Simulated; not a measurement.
**ZrNbN2: random occupations of a lattice**

The task, for ZrNbN2: see how the arrangement of the elements on one lattice changes energy, volume and gap.

Program: an electronic-structure code. Level of theory: DFT PBE, scalar-relativistic, plane waves, PAW. These are calculated values, not measurements.

**1. The structure to begin with**

The cell holds 20 atoms (N10Nb5Zr5): a = 5.601 Å, b = 5.601 Å, c = 8.556 Å, α = 83.74°, β = 70.89°, γ = 70.53°.

The sites of an ideal rock salt lattice, at a guessed lattice constant, take 5 Zr, 5 Nb; 10 N (sublattices apart by semicolons), with a shake of 0.02 Å. Warren-Cowley parameters of the first shell (negative: unlike neighbours preferred): Nb-Zr +0.13. In a cell this small the draw can fall short of the order aimed at.

The coordinates stand in the first input below.

**2. Relaxing on a coarse mesh**

A cheap relaxation: coarse mesh, no symmetry, loose thresholds.

File input.yaml:

```yaml
crystal:
  lattice:
    - [2.28665, 2.28665, 4.5733]
    - [-2.28665, -2.28665, 4.5733]
    - [6.85995, -4.5733, 2.28665]
  atoms:
    - { symbol: "N", position: [0.9461155254, 0.7546494787, 0.6010014303] }
    - { symbol: "N", position: [0.8511633438, 0.2503727882, 0.800745658] }
    - { symbol: "N", position: [0.3461114405, 0.7558026519, 0.8012289887] }
    - { symbol: "N", position: [0.7512927327, 0.7480447822, 0.0010472328] }
    - { symbol: "N", position: [0.1463146738, 0.7524248243, 0.201433131] }
    - { symbol: "N", position: [0.0502513519, 0.2504339761, 0.398421886] }
    - { symbol: "N", position: [0.5480689095, 0.7547113782, 0.3988677212] }
    - { symbol: "N", position: [0.4491398561, 0.2462952176, 0.6003196199] }
    - { symbol: "N", position: [0.2516312571, 0.2487788784, 0.9964310719] }
    - { symbol: "N", position: [0.6488435924, 0.2522089988, 0.2007777993] }
    - { symbol: Zr, position: [0.1017263839, 0.4914701394, 0.7958209255] }
    - { symbol: Zr, position: [0.5993179957, 0.9991890191, 0.7984211593] }
    - { symbol: Zr, position: [0.0005957806, 0.9980564264, 0.0006148251] }
    - { symbol: Zr, position: [0.7101643101, 0.5001008022, 0.5998067679] }
    - { symbol: Zr, position: [0.5019320514, 0.5035444557, 0.00074636] }
    - { symbol: Nb, position: [0.200432752, 0.0014466543, 0.6016291532] }
    - { symbol: Nb, position: [0.3963079885, 0.0047087207, 0.1986417314] }
    - { symbol: Nb, position: [0.3003011456, 0.4988609008, 0.4002290528] }
    - { symbol: Nb, position: [0.7914921398, 0.0019576236, 0.4021964281] }
    - { symbol: Nb, position: [0.8994450079, 0.4999132124, 0.1989980679] }
  symmetry: { detect: false }
basis:
  ecutwfc: 420
kpoints:
  mp_grid: { grid: [3, 3, 2], shift: [0.0, 0.0, 0.5] }
hamiltonian:
  xc: pbe
scf:
  occupations: { method: gaussian, width: 0.1 }
  lower_state_search: "off"
output:
  forces: true
  stress: true
  eigenvalues: true
relax:
  adjacent_minimum: "off"
  f_tol: 0.04
  max_steps: 50
  cell: { stress_tol: 0.3 }
```

Command:

```bash
> dft run input.yaml --threads 4 --pin off --max-ram 9216MiB --backend cpu --events-out ev --progress --plain --runs-dir out
```

Output, cut to the lines that bear on the results:

```text
Warning: RAYON_NUM_THREADS=4 ignored (pool sized by the plan → 4); use --threads N
[...]
Pseudopotentials: kind: paw
Pseudopotential: N, paw, valence charge 5, recommended cutoff 420 eV (normal), N.paw
Pseudopotential: Zr, paw, valence charge 12, recommended cutoff 420 eV (normal), Zr.paw
Pseudopotential: Nb, paw, valence charge 13, recommended cutoff 420 eV (normal), Nb.paw
Functional definition: PBE
[...]
Crystal: 20 atoms, lattice volume = 239.127 Å³
Basis set: ecut = 420 eV, 4665 PW (Γ), exchange–correlation on 80×80×120 points (8 copies of the dense FFT grid, shifted against one another)
Bands: 108, of which v1, the nominal top of the filled ones, is band 88 counted from 1 (87 counted from 0)
[...]
relax step  11: F+E_penalty+E_count = -47547.85433819 eV  Δ(F+E_penalty+E_count) = -3.298e-3 eV  max|allowed force component| = 5.068e-2 eV/Å  Δτ_max = 0.0170 Å  P = -0.132 GPa  Ω = 229.504 Å³  energy of the carried Pulay correction = +2.272e-2 eV  (6 SCF iters, dr2 threshold 6.02e-7 eV, accepted)
relax step  12: F+E_penalty+E_count = -47547.85643585 eV  Δ(F+E_penalty+E_count) = -2.098e-3 eV  max|allowed force component| = 3.531e-2 eV/Å  Δτ_max = 0.0095 Å  P = +0.173 GPa  Ω = 229.268 Å³  energy of the carried Pulay correction = +2.328e-2 eV  (6 SCF iters, dr2 threshold 1.61e-7 eV, accepted)
[...]
SCF iter   5: F=-47547.836936 eV  HF=-47547.836936 eV  |F-HF|=1.02e-10  |Δ(HF+E_count)|=  7.28e-11  Δρ=1.41e-7  dr2=1.31e-10  ethr=1.00e-12  ⟨swp⟩=2.0  Hψ=1091  notcnv=0
```

**3. More of the same log: elements placed on the rock salt lattice with like neighbours**

The log, continued:

```text
SCF iter   6: F=-47547.836936 eV  HF=-47547.836936 eV  |F-HF|=7.28e-12  |Δ(HF+E_count)|=  1.46e-11  Δρ=5.78e-8  dr2=1.52e-11  ethr=1.00e-12  ⟨swp⟩=3.7  Hψ=2705  notcnv=0
SCF 13 converged in 6 iterations: F = -47547.836936 eV  dr2 = 1.52e-11
relax step  13: F+E_penalty+E_count = -47547.83693632 eV  Δ(F+E_penalty+E_count) = +1.950e-2 eV  max|allowed force component| = 3.546e-2 eV/Å  Δτ_max = 0.0000 Å  P = +0.045 GPa  Ω = 229.268 Å³  stress off target by 1.41e-1 GPa  SCF on the basis re-selected at this cell (its energy is not comparable with the rows above)  (6 SCF iters)
basis re-selected at this cell: Δ(F+E_penalty+E_count) = +1.950e-2 eV, ΔP = -0.128 GPa vs the last step (what re-selecting the basis moved, of the pressure what is left beyond the Pulay correction that the steps carried, after the strain that the cell walked since its last selection, with what the two solves' SCF thresholds leave and, on support functions, any second-order correction that the steps lacked; it is no measure of the basis error at this ecutwfc). This SCF's stress stands 1.41e-1 GPa from its target on what of the cell is left free (relax.cell.stress_tol is 3.00e-1 GPa) and its largest allowed force component is 3.55e-2 eV/Å (relax.f_tol is 4.00e-2 eV/Å): within both
SCF converged after 6 iterations
Free energy (F): -47547.836936 eV
Harris-Foulkes:  -47547.836936 eV  (|F-HF|=7.28e-12)
Internal energy: -47547.809775 eV  (E = F + TS)
E sigma→0 (E₀):  -47547.823356 eV
Entropy (-TS):   -0.027161 eV (-1.358 meV/atom)
Fermi energy:    18.638364 eV
--- Per-component energies (eV) ---
  E_band       = -241.844984
  E_kinetic    = 4973.094465
  E_local      = -6974.079565  (includes V_loc(G=0)·N_el)
  E_nonlocal   = 1433.728289
  E_hartree    = 2126.717554
  E_xc         = -2305.604031
  E_vxc        = -2809.198814  (∫ρ·V_xc dr)
  E_paw        = -31401.677019  (= ΣΔE_a)
  E_vpaw       = -1118.825501  (= ΣTr[D̂ρ^β])
  E_aug_tail   = 0.001073  (compensation charges beyond the density's cutoff)
  E_ewald      = -15399.990541
  E_smearing   = -0.027161  (= −TS)
  E_closure    = 0.000000  (closes the sum)
  Σ components = -47547.836936   (vs F -47547.836936, Δ=0.00e0)
--- Forces (eV/Å), atoms counted from 1 ---
  atom   1  N      0.00242588    -0.00112842     0.00746792
  atom   2  N      0.01554649     0.00543803    -0.01304563
  atom   3  N      0.01946480     0.00620893    -0.00257501
  atom   4  N      0.01223496    -0.00835528     0.00546360
  atom   5  N     -0.00077264    -0.00161237     0.00106726
  atom   6  N      0.02188585    -0.01237242     0.01603125
  atom   7  N     -0.00486996     0.00333964     0.01326965
  atom   8  N     -0.00253575    -0.00312257     0.00386453
  atom   9  N     -0.00233412     0.00896142     0.00322029
  atom  10  N     -0.00558221     0.01541518     0.00281259
  atom  11  Zr     0.00086036     0.02419363    -0.00851222
  atom  12  Zr    -0.01986344    -0.02019596     0.03099315
  atom  13  Zr    -0.00964724     0.00219825    -0.01463507
  atom  14  Zr    -0.01661068    -0.02630860    -0.01952192
  atom  15  Zr    -0.03233088     0.00829800    -0.00405178
  atom  16  Nb     0.02453013    -0.01761455    -0.01205753
  atom  17  Nb    -0.01999432    -0.00896171     0.00481866
  atom  18  Nb    -0.03545615    -0.01566747     0.01398832
  atom  19  Nb     0.03393086     0.03227152    -0.00517861
  atom  20  Nb     0.01911822     0.00901397    -0.02341935
  max |Σ_I F_I| component: 7.68e-7 eV/Å
--- Stress (GPa, compression-positive) ---
        0.054400      -0.023604      -0.052486
       -0.023604       0.132910      -0.029442
       -0.052486      -0.029442      -0.052846
  P = ⅓ Tr σ = 0.0448 GPa (0.448 kbar)
--- Band table (eV; the first three rows and the last of 9) ---
  k-point 0: bands = ["-37.4295", "-37.3568", "-37.3402", "-37.3187", "-37.2507", "-30.9181", "-30.8478", "-30.7957", "-30.7491", "-30.7142", "-13.9561", "-13.8859", "-13.7855", "-13.6758", "-13.6214", "-13.5800", "-13.4761", "-13.4635", "-13.4416", "-13.4196", "-13.3334", "-13.3107", "-13.2751", "-13.2355", "-13.1701", "-9.6202", "-9.4970", "-9.3134", "-9.2224", "-9.1887", "-9.1300", "-9.0387", "-8.9786", "-8.9363", "-8.8557", "-8.8195", "-8.8135", "-8.7441", "-8.7168", "-8.5641", "2.0557", "2.6484", "2.8836", "3.0803", "3.3394", "3.4686", "3.5770", "3.7576", "4.1617", "4.2691", "10.6575", "10.6950", "11.5033", "11.8029", "11.8781", "12.2317", "12.4483", "12.4845", "12.5792", "12.6072", "12.8136", "12.8581", "12.9203", "13.0003", "13.0665", "13.2284", "13.2518", "13.3609", "13.4251", "13.5985", "13.6133", "13.6664", "13.8275", "13.8929", "14.1499", "14.4178", "14.9067", "15.2081", "15.3690", "15.5731", "15.8065", "17.5259", "17.6083", "17.7975", "18.0367", "18.1779", "18.2542", "18.5369", "18.8822", "19.3467", "19.4617", "19.6324", "19.7240", "19.8327", "19.9203", "20.0383", "20.1861", "20.2505", "20.5115", "20.6599", "20.7670", "20.8141", "20.9139", "20.9548", "21.0209", "21.1194", "21.3706", "21.3860"]
  k-point 1: bands = ["-37.4184", "-37.3576", "-37.3483", "-37.3192", "-37.2524", "-30.9023", "-30.8403", "-30.8119", "-30.7446", "-30.7271", "-13.9039", "-13.8060", "-13.7511", "-13.6967", "-13.6354", "-13.5699", "-13.5279", "-13.4716", "-13.4288", "-13.3804", "-13.3520", "-13.3247", "-13.2896", "-13.2793", "-13.2133", "-9.4688", "-9.3903", "-9.3124", "-9.2664", "-9.1763", "-9.1619", "-9.0516", "-8.9979", "-8.9228", "-8.8902", "-8.8296", "-8.8010", "-8.7782", "-8.7574", "-8.6988", "2.5154", "2.9274", "3.0010", "3.1329", "3.3071", "3.4252", "3.5354", "3.6336", "3.7467", "3.9054", "11.2952", "11.4812", "11.7725", "11.8894", "11.9423", "12.0704", "12.2098", "12.4687", "12.6659", "12.7162", "12.8743", "12.9994", "13.0832", "13.1769", "13.1946", "13.2242", "13.3008", "13.4077", "13.5122", "13.5467", "13.5887", "13.6892", "13.7331", "13.7832", "13.9031", "13.9513", "14.1441", "14.3215", "14.5481", "14.8664", "16.6876", "17.0878", "17.2280", "17.5347", "17.7566", "18.1258", "18.3676", "18.5209", "18.7539", "19.0855", "19.2294", "19.5912", "19.6862", "19.9938", "20.2057", "20.3202", "20.4253", "20.4970", "20.5494", "20.7577", "20.9095", "20.9559", "21.2480", "21.3095", "21.4707", "21.5680", "21.6567", "21.6820"]
  k-point 2: bands = ["-37.4184", "-37.3576", "-37.3483", "-37.3192", "-37.2524", "-30.9023", "-30.8404", "-30.8119", "-30.7446", "-30.7271", "-13.9039", "-13.8064", "-13.7506", "-13.6972", "-13.6330", "-13.5734", "-13.5265", "-13.4715", "-13.4289", "-13.3805", "-13.3525", "-13.3252", "-13.2897", "-13.2780", "-13.2134", "-9.4688", "-9.3914", "-9.3099", "-9.2698", "-9.1822", "-9.1533", "-9.0514", "-8.9968", "-8.9231", "-8.8913", "-8.8312", "-8.8013", "-8.7767", "-8.7576", "-8.6987", "2.5131", "2.9084", "3.0331", "3.1369", "3.3010", "3.4117", "3.5353", "3.6445", "3.7306", "3.9159", "11.3072", "11.4883", "11.7814", "11.8462", "11.9042", "12.1054", "12.1985", "12.4516", "12.7084", "12.7275", "12.8880", "12.9979", "13.0579", "13.1345", "13.2294", "13.2710", "13.3607", "13.4057", "13.4533", "13.5037", "13.6177", "13.6373", "13.7296", "13.7982", "13.8762", "14.0365", "14.1336", "14.3349", "14.5264", "14.8395", "16.6448", "17.0334", "17.3811", "17.5511", "17.8232", "17.9978", "18.3349", "18.6071", "18.9649", "19.0311", "19.1338", "19.2005", "19.8405", "19.9576", "20.1929", "20.3168", "20.4992", "20.5885", "20.7180", "20.8173", "20.9115", "20.9767", "21.1697", "21.2206", "21.4106", "21.5169", "21.5873", "21.6414"]
  k-point 8: bands = ["-37.4080", "-37.3686", "-37.3473", "-37.3181", "-37.2540", "-30.8882", "-30.8462", "-30.8110", "-30.7589", "-30.7227", "-13.9026", "-13.7766", "-13.7582", "-13.7071", "-13.6305", "-13.5571", "-13.5446", "-13.4618", "-13.4402", "-13.4025", "-13.3346", "-13.3121", "-13.2967", "-13.2654", "-13.2357", "-9.4695", "-9.3783", "-9.3289", "-9.2356", "-9.2101", "-9.1448", "-9.0714", "-8.9594", "-8.9343", "-8.8704", "-8.8562", "-8.8254", "-8.8071", "-8.7290", "-8.6892", "2.7896", "2.8269", "2.9091", "3.0367", "3.2402", "3.3259", "3.4876", "3.6619", "3.9462", "4.0489", "11.0277", "11.1376", "11.5335", "11.7868", "11.8746", "12.0517", "12.1100", "12.2578", "12.6602", "12.7683", "12.8616", "12.9115", "13.0872", "13.1352", "13.2481", "13.2876", "13.3581", "13.4969", "13.6084", "13.6875", "13.7686", "13.8404", "13.9225", "14.0141", "14.1229", "14.2064", "14.2853", "14.4389", "14.7638", "14.7933", "15.9945", "16.4583", "16.8782", "17.0195", "17.1808", "17.8976", "18.5563", "19.1698", "19.1887", "19.2692", "19.9473", "20.0405", "20.1410", "20.2121", "20.3217", "20.4047", "20.5697", "20.6430", "20.7259", "20.8204", "20.9667", "20.9987", "21.1922", "21.3004", "21.3440", "21.3712", "21.4978", "21.5715"]
--- Relaxed structure (12 steps of the walk, 11 accepted, 1 SCFs on fresh bases) ---
  F+E_penalty+E_count = -47547.83693632 eV   max|allowed force component| = 3.546e-2 eV/Å   (the final SCF, on the basis selected at the relaxed cell)
  cell:  # Å, volume = 229.2678 Å³
    - [2.244065697667855, 2.252479514751014, 4.520294738908403]
    - [-2.2498717207616235, -2.2480626965620245, 4.520989341360792]
    - [6.7564547005287725, -4.516438085423787, 2.2537580936524777]
  atoms:
    - { symbol: N, position: [0.9560963701329979, 0.7536326756324069, 0.5928063603814689] }
    - { symbol: N, position: [0.8537010206942965, 0.2518291853930865, 0.7971055298243315] }
    - { symbol: N, position: [0.35079587124793593, 0.751151232806969, 0.7983028671146084] }
    - { symbol: N, position: [0.7453138588030679, 0.7545667980470949, 0.004295212864914309] }
    - { symbol: N, position: [0.14101661227237922, 0.7554119204438823, 0.21715885998160064] }
    - { symbol: N, position: [0.03409302270124398, 0.24070217270407607, 0.40001295124696723] }
    - { symbol: N, position: [0.5484756782958465, 0.7377995547119399, 0.3872164061542029] }
    - { symbol: N, position: [0.449621313513944, 0.2585197428793732, 0.6046905876149266] }
    - { symbol: N, position: [0.2587025293414279, 0.24307259383347524, 0.9957810969456149] }
    - { symbol: N, position: [0.6543244618082771, 0.2560816025550775, 0.20121356515079525] }
    - { symbol: Zr, position: [0.10240289615091402, 0.5023366068174793, 0.8011830294206309] }
    - { symbol: Zr, position: [0.5981829298217411, 1.001559720664653, 0.7972224744396463] }
    - { symbol: Zr, position: [0.0006575125176770946, 0.9969849953995933, 0.005914444016106592] }
    - { symbol: Zr, position: [0.7017950857685087, 0.505862511453545, 0.5920635868526707] }
    - { symbol: Zr, position: [0.4929696067386722, 0.5019153957176717, 0.009341630019697875] }
    - { symbol: Nb, position: [0.21777165138204496, 0.006275870686634599, 0.5905448265215032] }
    - { symbol: Nb, position: [0.3879391972098161, 0.015641878963063294, 0.20701284438786624] }
    - { symbol: Nb, position: [0.30585584902023966, 0.4751563290630495, 0.40277753664239513] }
    - { symbol: Nb, position: [0.762377677768536, 0.01374882517992937, 0.40195701645610393] }
    - { symbol: Nb, position: [0.9285550935104339, 0.4907213160469969, 0.19077818426394696] }
```

Wall time 99 s (4 threads of Intel Xeon Platinum 8259CL at 2.50GHz (Skylake/Cascade Lake), shared host); peak memory 0.95 GiB.

The steps of the relaxation:

| step | energy from step 1 (eV/cell) | largest force component (eV/Å) | pressure (GPa) | volume (Å³) |
| --- | --- | --- | --- | --- |
| 1 | 0.0000 | 0.6742 | -10.91 | 239.13 |
| 2 | -0.3702 | 0.3293 | 9.22 | 221.84 |
| 3 | -0.5954 | 0.3279 | 0.19 | 228.67 |
| 4 | -0.6503 | 0.2454 | -0.13 | 229.00 |
| 5x | -0.4604 | 1.3234 | 0.48 | 229.50 |
| 6 | -0.6901 | 0.2970 | -0.22 | 229.18 |
| 7 | -0.7145 | 0.3100 | -0.20 | 229.61 |
| 8 | -0.7456 | 0.1949 | -0.04 | 229.28 |
| 9 | -0.7547 | 0.0847 | -0.01 | 229.32 |
| 10 | -0.7564 | 0.0840 | 0.21 | 229.19 |
| 11 | -0.7597 | 0.0507 | -0.13 | 229.50 |
| 12 | -0.7618 | 0.0353 | 0.17 | 229.27 |
| 13 | -0.7423 | 0.0355 | 0.04 | 229.27 |

Step 1 is the start. Step 13 repeats the geometry before on a plane-wave basis chosen anew for that cell, so the energy can jump there without any move; the table keeps such jumps. 1 step was tried and not accepted (marked x).

| input's cell | before | after | change |
| --- | --- | --- | --- |
| a (Å) | 5.601 | 5.527 | -1.3 % |
| b (Å) | 5.601 | 5.528 | -1.3 % |
| c (Å) | 8.556 | 8.434 | -1.4 % |
| α (°) | 83.74 | 83.67 | -0.07° |
| β (°) | 70.89 | 71.00 | +0.10° |
| γ (°) | 70.53 | 70.25 | -0.28° |
| volume (Å³/atom) | 11.96 | 11.46 | -4.1 % |

Largest move: Nb19, 0.15 Å, apart from the change of the cell.

[end of part 1 of 3]
